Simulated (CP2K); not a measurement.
# AlSiNH6O (SMILES O[SiH2][NH][AlH2]) at revPBE-D3(BJ)/TZV2P-MOLOPT-PBE-GTH (core potential)

Aim: the energy change on altering one bond length of AlSiNH6O at revPBE-D3(BJ)/TZV2P-MOLOPT-PBE-GTH (core potential), from 2 runs. 

Program for the calculation: CP2K 2026.2.

### Step 1. The molecule

The species is AlSiNH6O (10 atoms), meant as a singlet with charge 0. As SMILES, `O[SiH2][NH][AlH2]`. Geometry: relaxed at PBE0-D4/def2-TZVP. This is one conformer, not always the lowest.

Bond lengths: O1–Si2 1.650 Å, Si2–N3 1.711 Å, N3–Al4 1.785 Å, O1–H5 0.958 Å, Si2–H6 1.486 Å, Si2–H7 1.491 Å, N3–H8 1.013 Å, Al4–H9 1.580 Å, Al4–H10 1.583 Å. Some angles: O1–Si2–N3 109.6°, Si2–N3–Al4 128.8°, O1–Si2–H6 111.3°, O1–Si2–H7 107.7°, N3–Si2–H6 106.5°, N3–Si2–H7 112.1°, Si2–O1–H5 117.1°, Si2–N3–H8 114.7°, Al4–N3–H8 116.5°, N3–Al4–H9 118.3°.

### Step 2. A single-point energy at revPBE-D3(BJ)/TZV2P-MOLOPT-PBE-GTH (core potential)

Contents of molecule.xyz:

```xyz
10

O     -1.817400    -0.693800    -1.056500
Si    -0.576600     0.373900    -0.851600
N      0.693300    -0.382300     0.009600
Al     1.233300    -0.094800     1.686300
H     -2.399800    -0.547900    -1.803100
H     -1.000200     1.543800    -0.039500
H     -0.142800     0.831300    -2.203200
H      1.159400    -1.127800    -0.493000
H      0.508400     1.030600     2.525200
H      2.425400    -0.984200     2.228700
```

Contents of gas.inp:

```
&GLOBAL
  PROJECT_NAME gas
  RUN_TYPE ENERGY
  PRINT_LEVEL MEDIUM
&END GLOBAL

&FORCE_EVAL
  METHOD QUICKSTEP
  &DFT
    BASIS_SET_FILE_NAME BASIS_MOLOPT_UZH
    POTENTIAL_FILE_NAME POTENTIAL_UZH
    CHARGE 0
    MULTIPLICITY 1
    &QS
      METHOD GPW
      EPS_DEFAULT 1.0E-10
    &END QS
    &MGRID
      CUTOFF 400
      REL_CUTOFF 50
      NGRIDS 4
    &END MGRID
    &POISSON
      PERIODIC NONE
      POISSON_SOLVER MULTIPOLE
    &END POISSON
    &SCF
      SCF_GUESS ATOMIC
      EPS_SCF 1.0E-06
      MAX_SCF 150
      ADDED_MOS 5
      &DIAGONALIZATION
        ALGORITHM STANDARD
      &END DIAGONALIZATION
      &MIXING
        METHOD BROYDEN_MIXING
        ALPHA 0.3
        NBUFFER 8
      &END MIXING
    &END SCF
    &XC
      &XC_FUNCTIONAL
        &PBE
          PARAMETRIZATION REVPBE
        &END PBE
      &END XC_FUNCTIONAL
      &VDW_POTENTIAL
        POTENTIAL_TYPE PAIR_POTENTIAL
        &PAIR_POTENTIAL
          TYPE DFTD3(BJ)
          PARAMETER_FILE_NAME dftd3.dat
          REFERENCE_FUNCTIONAL revPBE
          R_CUTOFF 15
        &END PAIR_POTENTIAL
      &END VDW_POTENTIAL
    &END XC
    &PRINT
      &MOMENTS
        PERIODIC F
        REFERENCE COM
        MAX_MOMENT 1
      &END MOMENTS
      &MO ON
        ENERGIES T
        OCCUPATION_NUMBERS T
        NDIGITS 6
        &EACH
          QS_SCF 0
        &END EACH
        ADD_LAST NUMERIC
      &END MO
      &HIRSHFELD OFF
      &END HIRSHFELD
    &END PRINT
  &END DFT
  &SUBSYS
    &CELL
      ABC [angstrom] 11.8 9.7 11.7
      PERIODIC NONE
    &END CELL
    &TOPOLOGY
      COORD_FILE_NAME molecule.xyz
      COORD_FILE_FORMAT XYZ
      &CENTER_COORDINATES
      &END CENTER_COORDINATES
    &END TOPOLOGY
    &KIND O
      BASIS_SET TZV2P-MOLOPT-PBE-GTH-q6
      POTENTIAL GTH-PBE-q6
    &END KIND
    &KIND Si
      BASIS_SET TZV2P-MOLOPT-PBE-GTH-q4
      POTENTIAL GTH-PBE-q4
    &END KIND
    &KIND N
      BASIS_SET TZV2P-MOLOPT-PBE-GTH-q5
      POTENTIAL GTH-PBE-q5
    &END KIND
    &KIND Al
      BASIS_SET TZV2P-MOLOPT-PBE-GTH-q3
      POTENTIAL GTH-PBE-q3
    &END KIND
    &KIND H
      BASIS_SET TZV2P-MOLOPT-PBE-GTH-q1
      POTENTIAL GTH-PBE-q1
    &END KIND
  &END SUBSYS
&END FORCE_EVAL
```

Started as:

```console
$ OMP_NUM_THREADS=1 cp2k.psmp -i gas.inp > gas.out 2>&1
```

Output:

```text
CP2K| version string:                                       CP2K version 2026.2
[...]
 GLOBAL| Method name                                                        CP2K
[...]
 GLOBAL| Run type                                                         ENERGY
[...]
 DFT| Spin restricted Kohn-Sham (RKS) calculation                            RKS
 DFT| Multiplicity                                                             1
[...]
 DFT| Charge                                                                   0
[...]
 FUNCTIONAL| PBE:
[...]
 QS| Method:                                                                 GPW
[...]
 QS| Density cutoff [a.u.]:                                                200.0
[...]
 QS| Relative density cutoff [a.u.]:                                        25.0
[...]
                             - Atoms:                                         10
[...]
                             - Spherical basis functions:                    200
[...]
 Number of electrons:                                                         24
[...]
     1 NoMix/Diag. 0.30E+00    1.5     1.51451483       -35.1105071909 -3.51E+01
[...]
    23 Broy./Diag. 0.30E+00    1.9     0.00000084       -35.6458282720  1.01E-06
  *** SCF run converged in    23 steps ***
[...]
  Overlap energy of the core charge distribution:               0.00000015924859
  Self energy of the core charge distribution:                -90.72716894863775
  Core Hamiltonian energy:                                     25.77022228969107
  Hartree energy:                                              39.62868494347243
  Exchange-correlation energy:                                -10.30052905806911
  Dispersion energy:                                           -0.01703765766450
  Total energy:                                               -35.64582827195928
[...]
                     Mulliken Population Analysis
 #  Atom  Element  Kind  Atomic population                           Net charge
       1     O        1          6.380310                             -0.380310
       2     Si       2          3.370854                              0.629146
       3     N        3          5.525454                             -0.525454
       4     Al       4          2.460068                              0.539932
       5     H        5          0.879075                              0.120925
       6     H        5          1.103733                             -0.103733
       7     H        5          1.110657                             -0.110657
       8     H        5          0.923017                              0.076983
       9     H        5          1.122036                             -0.122036
      10     H        5          1.124796                             -0.124796
 # Total charge                             24.000000                 -0.000000
[...]
  Dipole moment [Debye]
    X=  0.6237143E-01 Y= -0.1803250E+00 Z= -0.1285490E+01  Total=      1.2995738
 ENERGY| Total FORCE_EVAL ( QS ) energy [hartree]            -35.645828271959282
[...]
```

It took 44 s on 1 thread of Arm Neoverse V2, shared host; peak memory 1.8 GiB.

### Step 3. The distorted shape

Contents of job.inp:

```
&GLOBAL
   PROJECT_NAME job
   RUN_TYPE ENERGY
   PRINT_LEVEL MEDIUM
&END GLOBAL

&FORCE_EVAL
   METHOD Quickstep
   &DFT
      BASIS_SET_FILE_NAME BASIS_MOLOPT_UZH
      POTENTIAL_FILE_NAME POTENTIAL_UZH
      &QS
         METHOD GPW
         EPS_DEFAULT 1.0E-10
      &END QS
      &MGRID
         CUTOFF 400
         REL_CUTOFF 50
         NGRIDS 4
      &END MGRID
      &POISSON
         PERIODIC NONE
         POISSON_SOLVER MULTIPOLE
      &END POISSON
      &SCF
         SCF_GUESS ATOMIC
         EPS_SCF 1.0E-06
         MAX_SCF 40
         &OT
            MINIMIZER DIIS
            PRECONDITIONER FULL_ALL
         &END OT
         &OUTER_SCF
            EPS_SCF 1.0E-06
            MAX_SCF 5
         &END OUTER_SCF
      &END SCF
      &XC
         &XC_FUNCTIONAL
            &PBE
               PARAMETRIZATION REVPBE
            &END PBE
         &END XC_FUNCTIONAL
         &VDW_POTENTIAL
            POTENTIAL_TYPE PAIR_POTENTIAL
            &PAIR_POTENTIAL
               TYPE DFTD3(BJ)
               PARAMETER_FILE_NAME dftd3.dat
               REFERENCE_FUNCTIONAL revPBE
               R_CUTOFF 15
            &END PAIR_POTENTIAL
         &END VDW_POTENTIAL
      &END XC
      &PRINT
         &MOMENTS
            PERIODIC F
            REFERENCE COM
            MAX_MOMENT 1
         &END MOMENTS
         &MO_CUBES
            NLUMO 5
            NHOMO -1
            WRITE_CUBE F
         &END MO_CUBES
         &HIRSHFELD OFF
         &END HIRSHFELD
      &END PRINT
   &END DFT
   &SUBSYS
      &CELL
         ABC 11.8 9.9 11.7
         PERIODIC NONE
      &END CELL
      &COORD
         UNIT bohr
         O     -3.6986702    -0.8883867    -1.7115174
         Si    -1.3538981     1.1292739    -1.3243125
         N      1.0458651    -0.2997370     0.3031196
         Al     2.0663173     0.2435592     3.4716234
         H     -4.7992467    -0.6126757    -3.1223869
         H     -2.1543860     3.3400645     0.2103341
         H     -0.5341349     1.9936346    -3.8784663
         H      2.1909485    -2.1312331    -0.9316350
         H      0.6964548     2.3702570     5.0569147
         H      4.3190598    -1.4371632     4.4966109
      &END COORD
      &TOPOLOGY
         &CENTER_COORDINATES
         &END CENTER_COORDINATES
      &END TOPOLOGY
      &KIND O
         BASIS_SET TZV2P-MOLOPT-PBE-GTH-q6
         POTENTIAL GTH-PBE-q6
      &END KIND
      &KIND Si
         BASIS_SET TZV2P-MOLOPT-PBE-GTH-q4
         POTENTIAL GTH-PBE-q4
      &END KIND
      &KIND N
         BASIS_SET TZV2P-MOLOPT-PBE-GTH-q5
         POTENTIAL GTH-PBE-q5
      &END KIND
      &KIND Al
         BASIS_SET TZV2P-MOLOPT-PBE-GTH-q3
         POTENTIAL GTH-PBE-q3
      &END KIND
      &KIND H
         BASIS_SET TZV2P-MOLOPT-PBE-GTH-q1
         POTENTIAL GTH-PBE-q1
      &END KIND
   &END SUBSYS
&END FORCE_EVAL
```

Started as:

```console
$ OMP_NUM_THREADS=1 cp2k.psmp job.inp > job.out
```

Output (excerpt; [...] marks lines left out):

```text
CP2K| version string:                                       CP2K version 2026.2
[...]
 GLOBAL| Method name                                                        CP2K
[...]
 GLOBAL| Run type                                                         ENERGY
[...]
 DFT| Spin restricted Kohn-Sham (RKS) calculation                            RKS
 DFT| Multiplicity                                                             1
[...]
 DFT| Charge                                                                   0
[...]
 FUNCTIONAL| PBE:
[...]
 QS| Method:                                                                 GPW
[...]
 QS| Density cutoff [a.u.]:                                                200.0
[...]
 QS| Relative density cutoff [a.u.]:                                        25.0
[...]
                             - Atoms:                                         10
[...]
                             - Spherical basis functions:                    200
[...]
 Number of electrons:                                                         24
[...]
     1 OT DIIS     0.15E+00    1.5     0.16881686       -32.5559774001 -3.26E+01
[...]
     6 OT DIIS     0.15E+00    1.6     0.00000091       -35.6080003604 -1.88E-09
  *** SCF run converged in     6 steps ***
[...]
  Overlap energy of the core charge distribution:               0.00000006357450
  Self energy of the core charge distribution:                -90.72716894863775
  Core Hamiltonian energy:                                     25.49071525015691
  Hartree energy:                                              39.84725348620849
  Exchange-correlation energy:                                -10.20162687835819
  Dispersion energy:                                           -0.01717333335941
  Total energy:                                               -35.60800036041545
[...]
                     Mulliken Population Analysis
 #  Atom  Element  Kind  Atomic population                           Net charge
       1     O        1          6.377923                             -0.377923
       2     Si       2          3.374089                              0.625911
       3     N        3          5.681270                             -0.681270
[...]
  Dipole moment [Debye]
    X=  0.7485432E-01 Y= -0.2133732E+00 Z= -0.1334413E+01  Total=      1.3534365
[...]
 HOMO - LUMO gap [eV] :    4.974560
 ENERGY| Total FORCE_EVAL ( QS ) energy [hartree]            -35.608000360415446
[...]
```

Run time: 78 s. Hardware: 1 thread of Arm Neoverse V2, shared host; peak memory 0.99 GiB.

### Step 4. Outcome

At revPBE-D3(BJ)/TZV2P-MOLOPT-PBE-GTH (core potential):

```
                                                         quantity          value
                                        first shape: total energy   -35.64583 Eh
                                       first shape: dipole moment         1.30 D
                                         first shape: HOMO energy       -6.63 eV
                                         first shape: LUMO energy       -1.61 eV
                                       first shape: HOMO–LUMO gap        5.02 eV
                                   first shape: dispersion energy  -44.73 kJ/mol
                                    distorted shape: total energy   -35.60800 Eh
                                   distorted shape: dipole moment         1.35 D
                                     distorted shape: HOMO energy       -6.56 eV
                                     distorted shape: LUMO energy       -1.58 eV
                                   distorted shape: HOMO–LUMO gap        4.97 eV
                               distorted shape: dispersion energy  -45.09 kJ/mol
energy change with the N3–H8 bond stretched from 1.013 to 1.317 Å       1.029 eV
```

**Reading.** With the N3–H8 bond stretched from 1.013 to 1.317 Å the energy rises by 1.03 eV (99 kJ/mol). The first shape isn't relaxed at this level, so the change isn't measured from a minimum.
